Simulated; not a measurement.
# A two-dimensional sheet of InBiF₂ of the chair type: a line through a two-coordinate scan, part 2 of 2

One line of a two-coordinate grid on a two-dimensional sheet of InBiF₂ of the chair type (4 atoms in the cell): lattice constant a of the sheet (both vectors scaled alike) is varied, at thickness: height of F3 above F4, all heights scaled alike = 4.526 Å.

DFT PBE+D3(BJ), scalar-relativistic, plane waves, PAW.

**6. Grid point (5.122 Å, 4.526 Å)**

input.yaml reads:

```yaml
crystal:
  lattice:
    - [5.122, 0.0, 0.0]
    - [-2.561, 4.4357821182, 0.0]
    - [0.0, 0.0, 33.8133333376]
  atoms:
    - { symbol: In, position: [0.3333333333, 0.6666666667, 0.4803643757] }
    - { symbol: Bi, position: [0.6666666667, 0.3333333333, 0.4658820507] }
    - { symbol: F, position: [0.3333333333, 0.6666666667, 0.5392880284] }
    - { symbol: F, position: [0.6666666667, 0.3333333333, 0.4054355047] }
  periodic: [true, true, false]
basis:
  ecutwfc: 420
kpoints:
  mp_grid: { grid: [9, 9, 1] }
hamiltonian:
  xc: pbe
  dispersion: d3bj
scf:
  occupations: { method: gaussian, width: 0.1 }
output:
  forces: true
  stress: true
  eigenvalues: true
```

On the command line:

```
$ dft run input.yaml --threads 1 --pin off --max-ram 3072MiB --backend cpu --events-out ev --progress --plain --runs-dir out
```

Standard output (excerpt; [...] marks lines left out):

```text
Warning: RAYON_NUM_THREADS=1 ignored (pool sized by the plan → 1); use --threads N
[...]
Pseudopotentials: kind: paw
Pseudopotential: In, paw, valence charge 13, recommended cutoff 420 eV (normal), In.paw
Pseudopotential: Bi, paw, valence charge 15, recommended cutoff 420 eV (normal), Bi.paw
Pseudopotential: F, paw, valence charge 7, recommended cutoff 420 eV (normal), F.paw
Functional definition: PBE
[...]
Crystal: 4 atoms, lattice volume = 768.242 Å³
Basis set: ecut = 420 eV, 15095 PW (Γ), exchange–correlation on 72×72×480 points (8 copies of the dense FFT grid, shifted against one another)
Bands: 26, of which v1, the nominal top of the filled ones, is band 21 counted from 1 (20 counted from 0)
Symmetry: 6 space group operations
Space group: P3m1 (ITA 156), of the structure as read, at distance tolerance 9.2e-5 Å
k-points: 12 of 81 (time reversal used)
[...]
SCF iter   1: F=—  HF=-19610.693501 eV  |F-HF|=—  |Δ(HF+E_count)|=         —  Δρ=1.40e-3  dr2=2.47e-2  ethr=1.77e-3  ⟨swp⟩=12.2  Hψ=2219  notcnv=0
[...]
SCF iter   8: F=-19610.692043 eV  HF=-19610.692043 eV  |F-HF|=1.04e-7  |Δ(HF+E_count)|=   1.73e-7  Δρ=1.15e-6  dr2=5.23e-9  ethr=2.38e-10  ⟨swp⟩=6.7  Hψ=1133  notcnv=0
[...]
SCF converged after 8 iterations
Free energy (F): -19610.692043 eV
[...]
E sigma→0 (E₀):  -19610.690970 eV
Entropy (-TS):   -0.002147 eV (-0.537 meV/atom)
Fermi energy:    -7.192387 eV
[...]
--- Forces (eV/Å), atoms counted from 1 ---
  atom   1  In     0.00000000    -0.00000000    -0.00334984
  atom   2  Bi     0.00000000     0.00000000     0.00251981
  atom   3  F      0.00000000    -0.00000000     0.00412403
  atom   4  F     -0.00000000     0.00000000    -0.00329735
[...]
--- 2D stress c σ (N/m, compression-positive) ---
        0.007930       0.000000       0.000000
        0.000000       0.007930       0.000000
        0.000000       0.000000       0.000000
  P = ½ c Tr σ = 0.0079 N/m
--- Band table (eV; the first three rows and the last of 12) ---
[... band rows left out ...]
[...]
```

Run time: 30 s. Hardware: 1 thread of Intel Xeon Platinum 8375C at 2.90GHz (Ice Lake), shared host; peak memory 0.84 GiB.

This gives work function 7.46 eV (top face), 6.92 eV (bottom face).

**7. Point (5.259 Å, 4.526 Å)**

input.yaml, as its differences from that of step 6:

```diff
@@ -2,4 +2,4 @@
   lattice:
-    - [5.122, 0.0, 0.0]
-    - [-2.561, 4.4357821182, 0.0]
+    - [5.259, 0.0, 0.0]
+    - [-2.6295, 4.5544275985, 0.0]
     - [0.0, 0.0, 33.8133333376]
```

On the command line:

```
$ dft run input.yaml --threads 1 --pin off --max-ram 3072MiB --backend cpu --events-out ev --progress --plain --runs-dir out
```

Standard output (excerpt; [...] marks lines left out):

```text
[...]
SCF converged after 8 iterations
Free energy (F): -19610.665477 eV
[...]
E sigma→0 (E₀):  -19610.664325 eV
Entropy (-TS):   -0.002304 eV (-0.576 meV/atom)
Fermi energy:    -7.103513 eV
[...]
--- Forces (eV/Å), atoms counted from 1 ---
  atom   1  In     0.00000000    -0.00000000    -0.09052947
  atom   2  Bi     0.00000000     0.00000000     0.06542721
  atom   3  F      0.00000000    -0.00000000     0.01452991
  atom   4  F      0.00000000    -0.00000000     0.01057848
[...]
--- 2D stress c σ (N/m, compression-positive) ---
       -0.655773       0.000000       0.000000
        0.000000      -0.655773       0.000000
        0.000000       0.000000       0.000000
  P = ½ c Tr σ = -0.6558 N/m
--- Band table (eV; the first three rows and the last of 12) ---
  k-point 0: bands = ["-30.6336", "-29.7041", "-29.7041", "-29.6261", "-29.6261", "-28.5114", "-28.4444", "-21.0059", "-21.0059", "-20.8724", "-20.8724", "-20.7916", "-17.5048", "-11.7590", "-10.6097", "-10.5108", "-10.5108", "-9.5024", "-9.5024", "-7.9584", "-7.1279", "-7.1279", [...]
[...]
```

Run time: 33 s. Hardware: 1 thread of Intel Xeon Platinum 8375C at 2.90GHz (Ice Lake), shared host; peak memory 0.86 GiB.

This gives work function 7.36 eV (top face), 6.85 eV (bottom face).

**8. The run at (5.395 Å, 4.526 Å)**

input.yaml, as its differences from that of step 7:

```diff
@@ -2,4 +2,4 @@
   lattice:
-    - [5.259, 0.0, 0.0]
-    - [-2.6295, 4.5544275985, 0.0]
+    - [5.395, 0.0, 0.0]
+    - [-2.6975, 4.6722070534, 0.0]
     - [0.0, 0.0, 33.8133333376]
@@ -24 +24,5 @@
   eigenvalues: true
+  write_density: true
+  write_potential: true
+  elf: true
+  volumetric_format: npy
```

On the command line:

```
$ dft run input.yaml --threads 1 --pin off --max-ram 3072MiB --backend cpu --events-out ev --progress --plain --runs-dir out
```

Standard output (excerpt; [...] marks lines left out):

```text
[...]
WARN: The output density's exchange-correlation potential varies sharply where the density is thin. Do not read a vacuum level from v_tot or v_xc, or from such a field of the output density. On a cell that repeats whose density bears no net charge and no dipole along the vacuum's axis use [...]
SCF converged after 8 iterations
Free energy (F): -19610.595231 eV
[...]
E sigma→0 (E₀):  -19610.594015 eV
Entropy (-TS):   -0.002432 eV (-0.608 meV/atom)
Fermi energy:    -7.010820 eV
[...]
--- Forces (eV/Å), atoms counted from 1 ---
  atom   1  In     0.00000000    -0.00000000    -0.15475463
  atom   2  Bi     0.00000000     0.00000000     0.10381105
  atom   3  F      0.00000000    -0.00000000     0.02665099
  atom   4  F      0.00000000    -0.00000000     0.02427735
[...]
--- 2D stress c σ (N/m, compression-positive) ---
       -1.107539       0.000000       0.000000
        0.000000      -1.107539       0.000000
        0.000000       0.000000       0.000000
  P = ½ c Tr σ = -1.1075 N/m
--- Band table (eV; the first three rows and the last of 12) ---
  k-point 0: bands = ["-30.5619", "-29.6255", "-29.6255", "-29.5458", "-29.5458", "-28.4412", "-28.3708", "-20.8771", "-20.8771", "-20.7512", "-20.7512", "-20.6596", "-17.3235", "-11.6581", "-10.5995", "-10.4510", "-10.4510", "-9.4323", "-9.4323", "-7.9865", "-7.0407", "-7.0407", [...]
[...]
```

Run time: 44 s. Hardware: 1 thread of Intel Xeon Platinum 8375C at 2.90GHz (Ice Lake), shared host; peak memory 0.93 GiB.

Read from this run: work function 7.25 eV (top face), 6.77 eV (bottom face).

Density in a lattice plane of the grid's cell (edges 5.39 and 33.81 Å, at 0.333 of the third edge), which holds Bi and F.

Values in e/Å³, 12 rows by 6 columns:
```
0.00 0.00 0.00 0.00 0.00 0.00
0.00 0.00 0.00 0.00 0.00 0.00
0.00 0.00 0.00 0.00 0.00 0.00
0.00 0.00 0.00 0.00 0.00 0.00
0.00 0.00 0.00 0.00 0.00 0.00
0.04 0.04 0.04 0.13 0.37 0.13
0.01 0.00 0.01 0.31 6.04 0.31
0.00 0.00 0.00 0.00 0.00 0.00
0.00 0.00 0.00 0.00 0.00 0.00
0.00 0.00 0.00 0.00 0.00 0.00
0.00 0.00 0.00 0.00 0.00 0.00
0.00 0.00 0.00 0.00 0.00 0.00
```
Columns run along the first of these edges and rows up along the second, over one cell in 6 and 12 even steps from the bottom left corner. Atoms in the plane (fractional): Bi at (0.67, 0.47), F at (0.67, 0.41).

ELF in the same plane.

Ten even steps from ' ' (0.00) to '@' (0.68):
```
            
            
            
            
            
            
            
            
  ..        
::..::**##**
++--++++--++
      @@%%@@
            
            
            
            
            
            
            
            
```
Columns run along the first of these edges and rows up along the second, over one cell in 6 and 20 even steps from the bottom left corner. Atoms in the plane (fractional): Bi at (0.67, 0.47), F at (0.67, 0.41).

Both are smooth fields of the valence electrons: close to the nuclei they are not physical.

Maxima of ELF outside the ion cores: 0.84 beside F, off the lines to its neighbours, 0.6 Å from F; 0.61 on the Bi–In line, 1.4 Å from Bi.

**9. Grid point (5.532 Å, 4.526 Å)**

input.yaml, as its differences from that of step 8:

```diff
@@ -2,4 +2,4 @@
   lattice:
-    - [5.395, 0.0, 0.0]
-    - [-2.6975, 4.6722070534, 0.0]
+    - [5.532, 0.0, 0.0]
+    - [-2.766, 4.7908525338, 0.0]
     - [0.0, 0.0, 33.8133333376]
@@ -24,5 +24 @@
   eigenvalues: true
-  write_density: true
-  write_potential: true
-  elf: true
-  volumetric_format: npy
```

On the command line:

```
$ dft run input.yaml --threads 1 --pin off --max-ram 3072MiB --backend cpu --events-out ev --progress --plain --runs-dir out
```

Standard output (excerpt; [...] marks lines left out):

```text
[...]
SCF converged after 8 iterations
Free energy (F): -19610.492623 eV
[...]
E sigma→0 (E₀):  -19610.491354 eV
Entropy (-TS):   -0.002539 eV (-0.635 meV/atom)
Fermi energy:    -6.915519 eV
[...]
--- Forces (eV/Å), atoms counted from 1 ---
  atom   1  In     0.00000000    -0.00000000    -0.20258495
  atom   2  Bi    -0.00000000     0.00000000     0.12461679
  atom   3  F      0.00000000    -0.00000000     0.04021801
  atom   4  F      0.00000000     0.00000000     0.03772979
[...]
--- 2D stress c σ (N/m, compression-positive) ---
       -1.406600       0.000000       0.000000
        0.000000      -1.406600       0.000000
        0.000000       0.000000       0.000000
  P = ½ c Tr σ = -1.4066 N/m
--- Band table (eV; the first three rows and the last of 12) ---
  k-point 0: bands = ["-30.4985", "-29.5563", "-29.5563", "-29.4759", "-29.4759", "-28.3792", "-28.3001", "-20.7608", "-20.7608", "-20.6395", "-20.6395", "-20.5400", "-17.1664", "-11.5612", "-10.5904", "-10.3967", "-10.3967", "-9.3645", "-9.3645", "-7.9949", "-6.9506", "-6.9506", [...]
[...]
```

Run time: 32 s. Hardware: 1 thread of Intel Xeon Platinum 8375C at 2.90GHz (Ice Lake), shared host; peak memory 0.93 GiB.

This gives work function 7.15 eV (top face), 6.69 eV (bottom face).

**10. What came out**

This closing draws on all 2 parts.

```
lattice constant a of the sheet (both vectors scaled alike) (Å)  step  energy (meV/atom)  slope (meV/atom per Å)  work function of the top face (eV)
                                                          4.712     3                 92                    −520                                7.70
                                                          4.849     4                 37                    −297                                7.64
                                                          4.985     5                  8                    −128                                7.56
                                                          5.122     6                  0                      −1                                7.46
                                                          5.259     7                  7                      93                                7.36
                                                          5.395     8                 24                     162                                7.25
                                                          5.532     9                 50                     210                                7.15
```

Energies count from the lowest point of the line. Slopes come from the forces (and the stress, where the cell changes), not from differences of energies.

The lowest point of the line is at 5.122 Å. A fit to energies and slopes at the lowest point and its two neighbours puts the minimum at 5.1234 Å, with a curvature of about 800 meV/atom per Å². The well is lopsided: two grid steps out, the energy rises by 37 meV/atom towards smaller values and 24 meV/atom towards larger ones. The highest point computed, at 4.712 Å, lies 92 meV/atom above the lowest. This is one cut through a surface in two coordinates; it holds the lowest point sampled, which need not be a minimum. The runs treat Bi without spin-orbit coupling.
